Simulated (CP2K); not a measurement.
**C2H8O2Si (Si(OH)2Me2): GFN2-xTB**

What is the vertical electron affinity of C2H8O2Si (Si(OH)2Me2) at GFN2-xTB? 

The calculation is run with CP2K 2026.2.

## 1. Starting point

The species is C2H8O2Si (13 atoms), meant as a singlet with charge 0. As SMILES, `C[Si](C)(O)O`. The shape is that of a GFN2-xTB optimisation. This is one conformer, not always the lowest.

Bond lengths: Si1–O2 1.639 Å, Si1–O4 1.639 Å, Si1–C6 1.895 Å, Si1–C10 1.895 Å, O2–H3 0.954 Å, O4–H5 0.954 Å, C6–H7 1.086 Å, C6–H8 1.085 Å, C6–H9 1.084 Å, C10–H11 1.084 Å, C10–H12 1.086 Å, C10–H13 1.085 Å. Some angles: O2–Si1–O4 111.1°, O2–Si1–C6 112.9°, O2–Si1–C10 103.1°, O4–Si1–C6 103.2°, O4–Si1–C10 112.8°, C6–Si1–C10 114.1°, Si1–O2–H3 121.0°, Si1–O4–H5 120.5°, Si1–C6–H7 111.2°, Si1–C6–H8 111.2°.

## 2. Energy and gradient at GFN2-xTB

molecule.inp

```
&GLOBAL
   PROJECT molecule
   RUN_TYPE ENERGY_FORCE
   PRINT_LEVEL MEDIUM
&END

&FORCE_EVAL
   METHOD QS
   &DFT
      &QS
         METHOD XTB
         EPS_DEFAULT 1.0E-10
         &XTB
            GFN_TYPE TBLITE
            &TBLITE
               METHOD GFN2
            &END
            CHECK_ATOMIC_CHARGES F
         &END
      &END
      &POISSON
         PERIODIC NONE
         POISSON_SOLVER ANALYTIC
      &END
      &SCF
         SCF_GUESS ATOMIC
         EPS_SCF 1.0E-07
         MAX_SCF 150
         ADDED_MOS 8
         &DIAGONALIZATION
            ALGORITHM STANDARD
         &END
         &MIXING
            METHOD DIRECT_P_MIXING
            ALPHA 0.4
         &END
         &SMEAR ON
            METHOD FERMI_DIRAC
            ELECTRONIC_TEMPERATURE [K] 300
         &END
      &END
      &PRINT
         &MOMENTS
            PERIODIC F
            REFERENCE COM
            MAX_MOMENT 1
         &END
         &MO ON
            ENERGIES T
            OCCUPATION_NUMBERS T
            NDIGITS 6
            &EACH
               QS_SCF 0
            &END
            ADD_LAST NUMERIC
         &END
         &HIRSHFELD OFF
         &END
      &END
   &END
   &SUBSYS
      &CELL
         ABC 20.1 20.9 19.9
         PERIODIC NONE
      &END
      &COORD
         Si     0.293500    -0.000330     0.204170
         O      0.277730    -0.097520     1.840050
         H      0.602470     0.619950     2.377920
         O      1.826640     0.094110    -0.367180
         H      2.443820    -0.616830    -0.214980
         C     -0.508000     1.588690    -0.446710
         H      0.070880     2.463230    -0.165580
         H     -1.511800     1.712630    -0.052590
         H     -0.576880     1.580970    -1.528530
         C     -0.591950    -1.588780    -0.329870
         H     -1.641960    -1.564960    -0.061030
         H     -0.155260    -2.460200     0.148440
         H     -0.529190    -1.730960    -1.404110
      &END
      &TOPOLOGY
         &CENTER_COORDINATES
         &END
      &END
   &END
   &PRINT
      &FORCES ON
      &END
   &END
&END
```

Started as:

```bash
OMP_NUM_THREADS=1 cp2k.psmp -i molecule.inp > molecule.out 2>&1
```

Output:

```text
CP2K| version string:                                       CP2K version 2026.2
 CP2K| Input file name                                              molecule.inp

 GLOBAL| Basis set file name                                           BASIS_SET
 GLOBAL| Potential file name                                           POTENTIAL
 GLOBAL| Coordinate file name                                      __STD_INPUT__
 GLOBAL| Method name                                                        CP2K
 GLOBAL| Project name                                                   molecule
 GLOBAL| Run type                                                   ENERGY_FORCE
 GLOBAL| FFT library                                                       FFTW3
 GLOBAL| Diagonalization library                                       ScaLAPACK
 GLOBAL| Global print level                                               MEDIUM
 GLOBAL| Total number of message passing processes                             1
 GLOBAL| Number of threads for this process                                    1
 GLOBAL| CPU model name                                                  UNKNOWN

 CELL| Volume [angstrom^3]:                                          8359.791000
 CELL| Vector a [angstrom]:      20.100     0.000     0.000   |a| =    20.100000
 CELL| Vector b [angstrom]:       0.000    20.900     0.000   |b| =    20.900000
 CELL| Vector c [angstrom]:       0.000     0.000    19.900   |c| =    19.900000
 CELL| Angle (b,c), alpha [degree]:                                    90.000000
 CELL| Angle (a,c), beta  [degree]:                                    90.000000
 CELL| Angle (a,b), gamma [degree]:                                    90.000000
 CELL| Numerically orthorhombic:                                             YES
 CELL| Periodicity                                                          NONE

 GENERATE|  Preliminary Number of Bonds generated:                             0
 GENERATE|  Achieved consistency in connectivity generation.

                  #####   #####        #     #   #     #       #
                 #     # #     #      #    ##### #     #   # #####  ####
                 #     # #           #       #   ###   #       #   #    #
                 #     #  #####     #        #   #  #  #   #   #   ######
                 #   # #       #   #         #   #   # #   #   #   #
                 #    #  #     #  #          #   #  #  # # #   #    #   #
                  #### #  #####  #           #   ###   ##  #   #     ###

                                   GFN2-xTB
                                 Version 0.0

 xTB| Parameter file                                             xTB1_parameters
 xTB| Basis expansion STO-NG                                                   6
 xTB| Basis expansion STO-NG for Hydrogen                                      4
 xTB| Repulsive pair potential accuracy                               0.1000E-09
 xTB| Repulsive enhancement factor                                      0.000000
 xTB| Halogen interaction potential                                            T
 xTB| Halogen interaction potential cutoff radius                         20.000
 xTB| Nonbonded interactions                                                   F
 xTB| vdW potential type:                                              DFTD3(BJ)
 xTB| D3 Dispersion: Parameter                                         dftd3.dat
 xTB| Huckel constants ks kp kd                        1.850     2.250     2.000
 xTB| Huckel constants ksp k2sh                                  2.080     2.850
 xTB| Mataga-Nishimoto exponent                                            2.000
 xTB| Repulsion potential exponent                                         1.500
 xTB| Coordination number scaling kcn(s) kcn(p) kc     0.006    -0.003    -0.005
 xTB| Electronegativity scaling                                           -0.007
 xTB| Halogen potential scaling kxr kx2                          1.300     0.440
 xTB| SCC mixer:                                                       AUTO
 xTB| tblite accuracy:                                                 1.000E+00
 xTB| tblite SCC mixer damping:                                            0.400
 xTB| tblite SCC mixer iterations:                                           250
 xTB| tblite SCC mixer memory:                                               250
 xTB| tblite SCC mixer solver:                                         GVD
 xTB| tblite SCC mixer omega0:                                         1.000E-02
 xTB| tblite SCC mixer min weight:                                     1.000E+00
 xTB| tblite SCC mixer max weight:                                     1.000E+05
 xTB| tblite SCC mixer weight factor:                                  1.000E-02

 ATOMIC KIND INFORMATION

  1. Atomic kind: Si                                    Number of atoms:       1

     Orbital Basis Set                                                 Si_STO-4G

       Number of orbital shell sets:                                           3
       Number of orbital shells:                                               3
       Number of primitive Cartesian functions:                               11
       Number of Cartesian basis functions:                                   10
       Number of spherical basis functions:                                    9
       Norm type:                                                              3

     AE Potential information for                                        Silicon
       Gaussian exponent of the core charge distribution:               1.623245
       Electronic configuration (s p d ...):                       2   2   0   0

[... 105 lines left out ...]
 Extrapolation method: initial_guess

 Number of electrons:                                                         32
 Number of occupied orbitals:                                                 16
 Number of molecular orbitals:                                                33

 Number of orbital functions:                                                 33
 Number of independent orbital functions:                                     33

 SCF WAVEFUNCTION OPTIMIZATION

  Step     Update method      Time    Convergence         Total energy    Change
  ------------------------------------------------------------------------------
     1 TBLite/Diag 0.40E+00    0.0     1.25940621       -13.6429040482 -1.36E+01
     2 TBLite/Diag 0.40E+00    0.0     1.52937868       -16.3152554893 -2.67E+00
     3 TBLite/Diag 0.40E+00    0.0     0.56504781       -18.1073833175 -1.79E+00
     4 TBLite/Diag 0.40E+00    0.0     0.15352138       -18.2762228553 -1.69E-01
     5 TBLite/Diag 0.40E+00    0.0     0.03287386       -18.2941721991 -1.79E-02
     6 TBLite/Diag 0.40E+00    0.0     0.07170470       -18.3008541980 -6.68E-03
     7 TBLite/Diag 0.40E+00    0.0     0.02608228       -18.3030446804 -2.19E-03
     8 TBLite/Diag 0.40E+00    0.0     0.00395336       -18.3030960788 -5.14E-05
     9 TBLite/Diag 0.40E+00    0.0     0.00067024       -18.3030919509  4.13E-06
    10 TBLite/Diag 0.40E+00    0.0     0.00204689       -18.3030948384 -2.89E-06
    11 TBLite/Diag 0.40E+00    0.0     0.00054528       -18.3030971215 -2.28E-06
    12 TBLite/Diag 0.40E+00    0.0     0.00034033       -18.3030973847 -2.63E-07
    13 TBLite/Diag 0.40E+00    0.0     0.00007267       -18.3030973969 -1.22E-08
    14 TBLite/Diag 0.40E+00    0.0     0.00001183       -18.3030973976 -7.37E-10
    15 TBLite/Diag 0.40E+00    0.0     0.00000408       -18.3030973976 -1.41E-12
    16 TBLite/Diag 0.40E+00    0.0     0.00000113       -18.3030973977 -1.35E-11
    17 TBLite/Diag 0.40E+00    0.0     0.00000078       -18.3030973977 -2.80E-12
    18 TBLite/Diag 0.40E+00    0.0     0.00000002       -18.3030973977 -3.55E-15

  *** SCF run converged in    18 steps ***

  Core Hamiltonian energy:                                    -18.56392985833298
  Repulsive potential energy:                                   0.18959005793720
  Electrostatic energy:                                         0.07820985768648
  Self-consistent dispersion energy:                           -0.00698602655320
  Non-self consistent dispersion energy:                        0.00001857159800
  Correction for halogen bonding:                               0.00000000000000
  Electronic entropic energy:                                  -0.00000000000000
  Fermi energy:                                                -0.13216482098002

  Total energy:                                               -18.30309739766452
  Total energy (extrapolated to T->0):                        -18.30309739766452

 MULLIKEN POPULATION ANALYSIS

  # Atom   Element   Kind        Atomic population                    Net charge
       1     Si         1                 3.405622                      0.594378
       2     O          2                 6.486112                     -0.486112
       4     O          2                 6.485814                     -0.485814
[... 9 lines of this table left out ...]
      10     C          4                 4.204911                     -0.204911
 # Total charge                          32.000000                     -0.000000

 TB_DIPOLE| Dipole type                                             non-periodic
 TB_DIPOLE| Ref. Point [Bohr]      18.79571946      19.74352353      18.39109063
 TB_DIPOLE| Moment [a.u.]           0.32353672       0.00327459       0.24227323
 TB_DIPOLE| Moment [Debye]          0.82234823       0.00832316       0.61579708
 TB_DIPOLE| Derivative [a.u.]       0.00000000       0.00000000       0.00000000

 MO| EIGENVALUES AND OCCUPATION NUMBERS
 MO|
 MO|  Index      Eigenvalue [a.u.]        Eigenvalue [eV]             Occupation
 MO|      1              -0.777121             -21.146532               2.000000
 MO|      2              -0.671897             -18.283252               2.000000
 MO|      3              -0.635655             -17.297057               2.000000
[... 29 lines of this table left out ...]
 MO|     33               0.841723              22.904441               0.000000
 MO| Sum:                                                              32.000000
 MO| E(Fermi):           -0.132165 a.u.         -3.596388 eV
 MO| Band gap:            0.286726 a.u.          7.802213 eV

 ENERGY| Total FORCE_EVAL ( QS ) energy [hartree]            -18.303097397664516

 FORCES| Atomic forces [hartree/bohr]
 FORCES|   Atom     x               y               z               |f|
 FORCES|      1  1.25333278E-04  7.62573393E-05  2.01229821E-04   2.49032233E-04
 FORCES|      2 -8.58293191E-05 -1.00952577E-04  6.76567223E-05   1.48780129E-04
 FORCES|      3 -7.00580740E-07 -1.48455741E-05 -2.63345146E-04   2.63764190E-04
[... 10 lines of this table left out ...]
 FORCES| Sum    -3.64461337E-17 -1.26919417E-16  1.40492273E-16
 FORCES| Total atomic force                                       1.92808033E-16

 MEMORY| Estimated peak process memory [MiB]                                 140

 -------------------------------------------------------------------------------
 ----                             MULTIGRID INFO                            ----
 -------------------------------------------------------------------------------
 total grid count     :           930              cutoff [a.u.]            1.00

 -------------------------------------------------------------------------------
 -                                                                             -
 -                                T I M I N G                                  -
 -                                                                             -
 -------------------------------------------------------------------------------
 SUBROUTINE                       CALLS  ASD         SELF TIME        TOTAL TIME
                                MAXIMUM       AVERAGE  MAXIMUM  AVERAGE  MAXIMUM
 CP2K                                 1  1.0    0.002    0.002    0.046    0.046
 qs_forces                            1  2.0    0.000    0.000    0.040    0.040
 qs_energies                          1  3.0    0.000    0.000    0.037    0.037
 scf_env_do_scf                       1  4.0    0.000    0.000    0.033    0.033
 scf_env_do_scf_inner_loop           18  5.0    0.004    0.004    0.033    0.033
 qs_scf_new_mos                      18  6.0    0.000    0.000    0.020    0.020
 cp_dbcsr_plus_fm_fm_t               20  7.9    0.000    0.000    0.011    0.011
 calculate_dm_sparse                 19  7.0    0.000    0.000    0.010    0.010
 dbcsr_multiply_generic              20  8.9    0.000    0.000    0.008    0.008
 rebuild_ks_matrix                   19  6.8    0.000    0.000    0.008    0.008
 build_tblite_ks_matrix              19  7.8    0.007    0.007    0.008    0.008
 qs_ks_update_qs_env                 18  6.0    0.000    0.000    0.007    0.007
 copy_dbcsr_to_fm                    37  7.4    0.000    0.000    0.005    0.005
 dbcsr_complete_redistribute         77  9.2    0.003    0.003    0.004    0.004
 make_m2s                            40  9.9    0.000    0.000    0.004    0.004
 -------------------------------------------------------------------------------

 -------------------------------------------------------------------------------
```

It took 0.24 s on 1 thread of Arm Neoverse V2, shared host.

(Continued in part 2 of 2.)
